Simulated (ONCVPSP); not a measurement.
# An ONCV potential for Cl, from input to tests

Task: generate the file, and judge it by its errors in other configurations, its logarithmic derivatives, its ghosts and its cutoff.

Program: ONCVPSP 4.0.1.1 (patched build). Reference atom: PBEsol, scalar-relativistic, spherical and spin-unpolarised. All values are calculated.

## 1. Settings

Typed settings, in words:

* element: chlorine (Cl, Z = 17)
* type: optimised norm-conserving Vanderbilt (ONCV)
* frozen core: [He]
* valence charge: 15
* reference configuration: 2s2 2p6 3s2 3p5
* partial waves: 2s+3s: rc 0.60 bohr, ncon 3, nbas 7, qcut 23.7 1/bohr, 3 projectors, debl 3.8 Ha; 2p+3p: rc 0.85 bohr, ncon 5, nbas 9, qcut 15.8 1/bohr, 2 projectors; d scattering state at 0.11 Ha: rc 0.80 bohr, ncon 4, nbas 7, qcut 13.4 1/bohr, 3 projectors, debl 2.7 Ha
* local potential: polynomial inside 0.40 bohr (lpopt 5, dvloc0 -1 Ha)
* core correction: not asked for

The outer shells as boxes (Hund's rule for the drawing; the calculation is spin-unpolarised):

```
[He] core
2s [↑↓]
2p [↑↓][↑↓][↑↓]
3s [↑↓]
3p [↑↓][↑↓][↑ ]
```

An earlier all-electron run gives the scale for the radii.

All-electron outer shells of the reference configuration (PBEsol, scalar-relativistic, ld1.x):

```tsv
shell	level (eV)	outermost node (bohr)	outermost maximum (bohr)
1s	-2746.82	–	0.06
2s	-252.19	0.12	0.36
2p	-191.42	–	0.30
3s	-20.62	0.56	1.27
3p	-8.56	0.53	1.43
```

## 2. Generation

The input, Cl.dat:

```
# ATOM AND REFERENCE CONFIGURATION
# atsym  z   nc   nv     iexc    psfile
  Cl 17.00    1    4  -116133      upf
#
#   n    l    f
    1    0    2.00
    2    0    2.00
    2    1    6.00
    3    0    2.00
    3    1    5.00
#
# PSEUDOPOTENTIAL AND OPTIMIZATION
# lmax
    2
#
#   l,   rc,      ep,       ncon, nbas, qcut
    0    0.60    0.00    3    7   23.70
    1    0.85    0.00    5    9   15.80
    2    0.80    0.11    4    7   13.40
#
# LOCAL POTENTIAL
# lloc, lpopt,  rc(5),   dvloc0
    4    5    0.40   -1.00
#
# VANDERBILT-KLEINMAN-BYLANDER PROJECTORs
# l, nproj, debl
    0    3    3.80
    1    2    1.10
    2    3    2.70
#
# MODEL CORE CHARGE
# icmod, fcfact, rcfact
    0    0.00    0.00
#
# LOG DERIVATIVE ANALYSIS
# epsh1, epsh2, depsh
  -11.00    5.00    0.04
#
# OUTPUT GRID
# rlmax, drl
    6.00    0.01
#
# TEST CONFIGURATIONS
# ncnf
    4
# nvcnf
#   n    l    f
    4
    2    0    2.00
    2    1    6.00
    3    0    2.00
    3    1    4.00
#
    4
    2    0    2.00
    2    1    6.00
    3    0    2.00
    3    1    3.00
#
    4
    2    0    2.00
    2    1    6.00
    3    0    2.00
    3    1    2.00
#
    4
    2    0    2.00
    2    1    6.00
    3    0    1.00
    3    1    6.00
#
```

Launch:

```
$ oncvpsp.x < Cl.dat > Cl.out
```

Output in Cl.out (without the consistency checks and plot data):

```text
ONCVPSP  (Optimized Norm-Conservinng Vanderbilt PSeudopotential)
scalar-relativistic version 4.0.1.1, modified

#   n    l    f        energy (Ha)
    1    0    2.00    -1.0094387E+02
    2    0    2.00    -9.2678490E+00
    2    1    6.00    -7.0345537E+00
    3    0    2.00    -7.5771173E-01
    3    1    5.00    -3.1463270E-01

Reference configufation results
  iterations    23
  all-electron total energy (Ha)   -4.60740811D+02

Begin loop to  construct optimized pseudo wave functions
and semi-local pseudopoentials for all angular momenta

   Wellstate for l =  0  n =  4
     eigenvalue =   3.0423
     asymptotic potential =   3.5423
     half-point radius =  1.6763

Calculating optimized projector #   1

 for l=   0

    Fraction of norm inside rc  0.815326
    Optimizing pswf for qcut=  23.71 a_B^-1,  ecut= 281.17 Ha
    Residual kinetic energy error=  1.47D-07 Ha

    Energy error per electron        Cutoff
         Ha          eV             Ha
         0.01000     0.27211      137.48
         0.00100     0.02721      179.04
         0.00010     0.00272      211.91
         0.00001     0.00027      238.43

Calculating optimized projector #   2

 for l=   0

    Fraction of norm inside rc  0.044988
    Optimizing pswf for qcut=  23.71 a_B^-1,  ecut= 281.17 Ha
    Residual kinetic energy error=  5.28D-08 Ha

    Energy error per electron        Cutoff
         Ha          eV             Ha
         0.01000     0.27211       99.34
         0.00100     0.02721      152.96
         0.00010     0.00272      194.98
         0.00001     0.00027      228.46

Calculating optimized projector #   3

 for l=   0

    Fraction of norm inside rc  0.023566
    Optimizing pswf for qcut=  23.71 a_B^-1,  ecut= 281.17 Ha
    Residual kinetic energy error=  5.42D-08 Ha

    Energy error per electron        Cutoff
         Ha          eV             Ha
         0.01000     0.27211       91.36
         0.00100     0.02721      148.24
         0.00010     0.00272      192.31
         0.00001     0.00027      227.37

Calculating optimized projector #   1

 for l=   1

    Fraction of norm inside rc  0.967247
    Optimizing pswf for qcut=  15.78 a_B^-1,  ecut= 124.50 Ha
    Residual kinetic energy error=  3.51D-04 Ha

    Energy error per electron        Cutoff
         Ha          eV             Ha
         0.01000     0.27211      100.59
         0.00100     0.02721      116.38
         0.00010     0.00272      237.53
         0.00001     0.00027      368.15

Calculating optimized projector #   2

 for l=   1

    Fraction of norm inside rc  0.062013
    Optimizing pswf for qcut=  15.78 a_B^-1,  ecut= 124.50 Ha
    Residual kinetic energy error=  2.27D-04 Ha

    Energy error per electron        Cutoff
         Ha          eV             Ha
         0.01000     0.27211       90.58
         0.00100     0.02721      112.01
         0.00010     0.00272      159.34
         0.00001     0.00027      406.96

   Wellstate for l =  2  n =  3
     eigenvalue =   0.1100
     asymptotic potential =   0.6100
     half-point radius = 16.0356

   Wellstate for l =  2  n =  4
     eigenvalue =   2.8100
     asymptotic potential =   3.3100
     half-point radius =  2.2272

   Wellstate for l =  2  n =  5
     eigenvalue =   5.5100
     asymptotic potential =   6.0100
     half-point radius =  2.2927

Calculating optimized projector #   1

 for l=   2

    Fraction of norm inside rc  0.002184
    Optimizing pswf for qcut=  13.40 a_B^-1,  ecut=  89.76 Ha
    Residual kinetic energy error=  1.92D-06 Ha

    Energy error per electron        Cutoff
         Ha          eV             Ha
         0.01000     0.27211        8.09
         0.00100     0.02721       28.55
         0.00010     0.00272       54.20
         0.00001     0.00027       75.64

Calculating optimized projector #   2

 for l=   2

    Fraction of norm inside rc  0.097482
    Optimizing pswf for qcut=  13.40 a_B^-1,  ecut=  89.76 Ha
    Residual kinetic energy error=  2.07D-04 Ha

    Energy error per electron        Cutoff
         Ha          eV             Ha
         0.01000     0.27211       53.54
         0.00100     0.02721       76.70
         0.00010     0.00272       95.74
         0.00001     0.00027      167.46

Calculating optimized projector #   3

 for l=   2

    Fraction of norm inside rc  0.077995
    Optimizing pswf for qcut=  13.40 a_B^-1,  ecut=  89.76 Ha
    Residual kinetic energy error=  4.65D-04 Ha

    Energy error per electron        Cutoff
         Ha          eV             Ha
         0.01000     0.27211       59.30
         0.00100     0.02721       82.98
         0.00010     0.00272      102.54
         0.00001     0.00027      225.68

Construct Vanderbilt / Kleinmman-Bylander projectors

B matrix Hermiticity error, ll=   0
   1   2    1.8421E-03
   1   3   -2.0814E-03
   2   3    2.2578E-04

  Orthonormal projector coefficients  5.8026E+01  1.0917E+01  6.4751E-01

B matrix Hermiticity error, ll=   1
   1   2    9.6761E-04

  Orthonormal projector coefficients -1.1221E+01 -7.3573E+00

B matrix Hermiticity error, ll=   2
   1   2    1.6831E-05
   1   3   -3.5491E-05
   2   3    1.4122E-04

  Orthonormal projector coefficients -5.3801E+03 -1.7288E+01 -3.7600E+00

Pseudoatom total energy -177.178955

Diagnostic tests using Vanderbilt-Kleinman-Bylander pseudopotentials
  1 or more projectors used as specified by nproj input data

   l    rcore       rmatch      e in        delta e   norm test  slope test

   0   0.6005803   0.6188152  -9.2678490  -0.0000450   1.0002951   1.0003516
   0   0.6005803   0.6188152  -0.7577117   0.0000974   1.0003043   1.0002016
   0   0.6005803   0.6188152   3.0422883   0.0009610   1.0009059   1.0009059

   1   0.8547753   0.8807281  -7.0345537  -0.0000092   1.0002910   1.0002844
   1   0.8547753   0.8807281  -0.3146327   0.0000375   1.0000934   1.0000802

   2   0.8003394   0.8246394   0.1100000   0.0000729   1.0001726   1.0001726
   2   0.8003394   0.8246394   2.8100000   0.0001060   1.0002544   1.0002544
   2   0.8003394   0.8246394   5.5100000   0.0000692   1.0003750   1.0003750

 Testing for bound ghosts
   n   l    E NL Schr. Eq   E Basis Diag.   E Cutoff

   1   0       -9.267894       -9.267232    727.94
   2   0       -0.757614        0.327699    727.94

   2   1       -7.034563       -7.034553    543.10
   3   1       -0.314595       -0.028436    543.10

       2                    -5166.783606    533.48  WARNING - GHOST(-)

 Testing for highly-localized positive-energy ghosts
       l    <radius>/rc     E Basis Diag.   E Cutoff

Test configuration 0

   n   l     f        eae           eps        diff
   1   0  2.0000 -100.94387123
   2   0  2.0000   -9.26784896   -9.26789394   -4.50D-05
   2   1  6.0000   -7.03455371   -7.03456291   -9.20D-06
   3   0  2.0000   -0.75771173   -0.75761433    9.74D-05
   3   1  5.0000   -0.31463270   -0.31459516    3.75D-05

    Total energies and differences
      AE_ref= -4.60740811D+02  AE_tst= -4.60740811D+02  dif=  0.00D+00
      PS_ref= -1.77178955D+02  PS_tst= -1.77178955D+02  dif=  1.14D-13
      PSP excitation error= -1.14D-13

Test configuration 1

   n   l     f        eae           eps        diff
   1   0  2.0000 -101.42459736
   2   0  2.0000   -9.73857525   -9.73829197    2.83D-04
   2   1  6.0000   -7.50641650   -7.50501021    1.41D-03
   3   0  2.0000   -1.17629622   -1.17619813    9.81D-05
   3   1  4.0000   -0.71222314   -0.71212853    9.46D-05

    Total energies and differences
      AE_ref= -4.60740811D+02  AE_tst= -4.60232365D+02  dif=  5.08D-01
      PS_ref= -1.77178955D+02  PS_tst= -1.76670527D+02  dif=  5.08D-01
      PSP excitation error=  1.69D-05

Test configuration 2

   n   l     f        eae           eps        diff
   1   0  2.0000 -101.99702832
   2   0  2.0000  -10.29145545  -10.29066218    7.93D-04
   2   1  6.0000   -8.06143662   -8.05750851    3.93D-03
   3   0  2.0000   -1.64725619   -1.64713651    1.20D-04
   3   1  3.0000   -1.16248711   -1.16224702    2.40D-04

    Total energies and differences
      AE_ref= -4.60740811D+02  AE_tst= -4.59299011D+02  dif=  1.44D+00
      PS_ref= -1.77178955D+02  PS_tst= -1.75737258D+02  dif=  1.44D+00
      PSP excitation error=  1.02D-04

Test configuration 3

   n   l     f        eae           eps        diff
   1   0  2.0000 -102.65275710
   2   0  2.0000  -10.91661281  -10.91507510    1.54D-03
   2   1  6.0000   -8.68988166   -8.68214864    7.73D-03
   3   0  2.0000   -2.16031144   -2.16011477    1.97D-04
   3   1  2.0000   -1.65602073   -1.65548336    5.37D-04

    Total energies and differences
      AE_ref= -4.60740811D+02  AE_tst= -4.57893165D+02  dif=  2.85D+00
      PS_ref= -1.77178955D+02  PS_tst= -1.74331684D+02  dif=  2.85D+00
      PSP excitation error=  3.76D-04

Test configuration 4

   n   l     f        eae           eps        diff
   1   0  2.0000 -100.99391921
   2   0  2.0000   -9.31767071   -9.31941069   -1.74D-03
   2   1  6.0000   -7.08366298   -7.08629389   -2.63D-03
   3   0  1.0000   -0.78183117   -0.78172041    1.11D-04
   3   1  6.0000   -0.33460101   -0.33459072    1.03D-05

    Total energies and differences
      AE_ref= -4.60740811D+02  AE_tst= -4.60295637D+02  dif=  4.45D-01
      PS_ref= -1.77178955D+02  PS_tst= -1.76733850D+02  dif=  4.45D-01
      PSP excitation error=  6.95D-05
```

Wall time 7.5 s (1 thread of Neoverse-N1, shared host).

All-electron and pseudo partial waves u(r) = r·R(r), from the program's wave files:

| r (bohr) | 2s AE | 2s PS | 2p AE | 2p PS |
| --- | --- | --- | --- | --- |
| 0.042 | -0.7308 | 0.1993 | 0.1960 | 0.0593 |
| 0.085 | -0.4867 | 0.4142 | 0.5655 | 0.2320 |
| 0.128 | 0.0535 | 0.6439 | 0.9216 | 0.4899 |
| 0.170 | 0.5808 | 0.8754 | 1.1930 | 0.7847 |
| 0.212 | 1.0041 | 1.0973 | 1.3759 | 1.0786 |
| 0.255 | 1.3047 | 1.2927 | 1.4790 | 1.3370 |
| 0.298 | 1.4816 | 1.4363 | 1.5126 | 1.5222 |
| 0.340 | 1.5574 | 1.5157 | 1.4949 | 1.6185 |
| 0.382 | 1.5599 | 1.5334 | 1.4410 | 1.6305 |
| 0.425 | 1.5094 | 1.4969 | 1.3611 | 1.5689 |
| 0.467 | 1.4259 | 1.4213 | 1.2683 | 1.4563 |
| 0.510 | 1.3193 | 1.3181 | 1.1656 | 1.3104 |
| 0.552 | 1.2048 | 1.2044 | 1.0630 | 1.1593 |
| 0.595 | 1.0845 | 1.0842 | 0.9593 | 1.0125 |
| 0.638 | 0.9664 | 0.9662 | 0.8597 | 0.8834 |
| 0.680 | 0.8566 | 0.8563 | 0.7681 | 0.7761 |
| 0.722 | 0.7543 | 0.7540 | 0.6830 | 0.6848 |
| 0.765 | 0.6583 | 0.6581 | 0.6032 | 0.6032 |
| 0.807 | 0.5737 | 0.5735 | 0.5324 | 0.5322 |
| 0.850 | 0.4962 | 0.4961 | 0.4670 | 0.4669 |
| 0.892 | 0.4292 | 0.4291 | 0.4100 | 0.4099 |
| 0.935 | 0.3689 | 0.3688 | 0.3580 | 0.3579 |
| 0.977 | 0.3172 | 0.3171 | 0.3129 | 0.3129 |
| 1.020 | 0.2712 | 0.2711 | 0.2722 | 0.2721 |
| 1.062 | 0.2322 | 0.2321 | 0.2371 | 0.2370 |
| 1.105 | 0.1976 | 0.1976 | 0.2055 | 0.2055 |

## 3. Transferability, from the output's test configurations

The tests as a table, with energies relative to 2s2 2p6 3s2 3p5.

| valence configuration | charge | ΔE all-electron (eV) | error AE − PS (meV) |
| --- | --- | --- | --- |
| 2s2 2p6 3s2 3p4 | +1 | 13.835 | +0.5 |
| 2s2 2p6 3s2 3p3 | +2 | 39.233 | +2.8 |
| 2s2 2p6 3s2 3p2 | +3 | 77.488 | +10 |
| 2s2 2p6 3s1 3p6 | 0 | 12.114 | +1.9 |

## 4. Scattering by logarithmic derivatives

Taken from the files of the generation run. The phase is arctan(r·R′/R) of the radial function R, unwrapped, with energies in Ha. A pole is an energy at which the radial function vanishes at the test radius. The pseudo phase is shifted by a multiple of π to meet the all-electron one at the reference energy. Levels narrower than the energy grid can be missing from the poles. The last column is the largest difference on the grid between −0.5 and +0.5 Ha.

| channel | radius (bohr) | reference (Ha) | poles AE | poles PS | window around the reference with phases within 0.05 rad (Ha) | largest difference near zero (rad) |
| --- | --- | --- | --- | --- | --- | --- |
| s | 0.61 | -0.76 | -3.60 | -3.60 | the whole range | 0.000 |
| p | 0.87 | -0.31 | -6.34 | -6.34 | the whole range | 0.000 |
| d | 0.81 | 0.11 | none | none | the whole range | 0.000 |

Phases (rad) along the scan:

| E (Ha) | p AE | p PS | d AE | d PS |
| --- | --- | --- | --- | --- |
| -10.96 | 1.093 | 1.093 | 1.225 | 1.225 |
| -10.08 | 1.003 | 1.003 | 1.207 | 1.207 |
| -9.20 | 0.822 | 0.822 | 1.185 | 1.185 |
| -8.32 | 0.282 | 0.282 | 1.161 | 1.161 |
| -7.44 | -0.979 | -0.979 | 1.132 | 1.132 |
| -6.56 | -1.509 | -1.509 | 1.097 | 1.097 |
| -5.68 | -1.701 | -1.701 | 1.055 | 1.055 |
| -4.80 | -1.813 | -1.813 | 1.002 | 1.002 |
| -3.92 | -1.902 | -1.902 | 0.934 | 0.934 |
| -3.04 | -1.990 | -1.990 | 0.846 | 0.846 |
| -2.16 | -2.090 | -2.090 | 0.727 | 0.727 |
| -1.28 | -2.216 | -2.216 | 0.562 | 0.562 |
| -0.40 | -2.390 | -2.390 | 0.335 | 0.335 |
| 0.48 | -2.637 | -2.637 | 0.039 | 0.039 |
| 1.36 | -2.980 | -2.980 | -0.296 | -0.296 |
| 2.24 | -3.379 | -3.379 | -0.605 | -0.605 |
| 3.12 | -3.734 | -3.733 | -0.847 | -0.847 |
| 4.00 | -3.992 | -3.992 | -1.025 | -1.025 |
| 4.88 | -4.169 | -4.169 | -1.155 | -1.155 |

## 5. Convergence and ghost test

From the same output: the cutoffs (Ha) at which the residual kinetic energy of the hardest occupied pseudo-wave falls to 1 and 0.1 mHa per electron are 179 Ha and 238 Ha.

The program's own ghost test: GHOST(-) flagged for d at -140595.3 eV; no localised positive-energy state flagged.

Cutoff (Ha) at which the first wave of each channel reaches a given error (Ha per electron):

| error | s | p | d |
| --- | --- | --- | --- |
| 1.0e-02 | 137.5 | 100.6 | 8.1 |
| 3.2e-03 | 159.5 | 108.7 | 16.6 |
| 1.0e-03 | 179.0 | 116.4 | 28.5 |
| 3.2e-04 | 196.4 | 127.0 | 41.7 |
| 1.0e-04 | 211.9 | 237.5 | 54.2 |
| 3.2e-05 | 225.9 | 340.8 | 65.5 |
| 1.0e-05 | 238.4 | 368.1 | 75.6 |

## 6. Summary of results

```
                                                quantity                         value
  cutoffs for 1 and 0.1 mHa per electron, occupied waves             179 Ha and 238 Ha
                                            bound ghosts            d at -140595.34 eV
                                          GHOST(+) flags            none at low energy
                            largest test error (AE − PS)  +10 meV, for 2s2 2p6 3s2 3p2
largest phase difference near zero energy, channels read                     0.000 rad
```

What this shows: A bound ghost (d) makes it unfit for use: electrons can fall into a state that the atom doesn't have. The worst unpolarised test, 2s2 2p6 3s2 3p2, is off by 10 meV on 77.5 eV; by total energies transferability rates as good. Atomic tests can pass in spite of a ghost, since they solve only for the levels asked. By its cutoff, 179 Ha for the looser tolerance, it is very hard. At the looser tolerance the 2s wave is the slowest; 3s needs 153 Ha. Near zero energy the phases of the channels with partial waves agree within 0.001 rad. These are tests on the free atom; a crystal test is still owed.
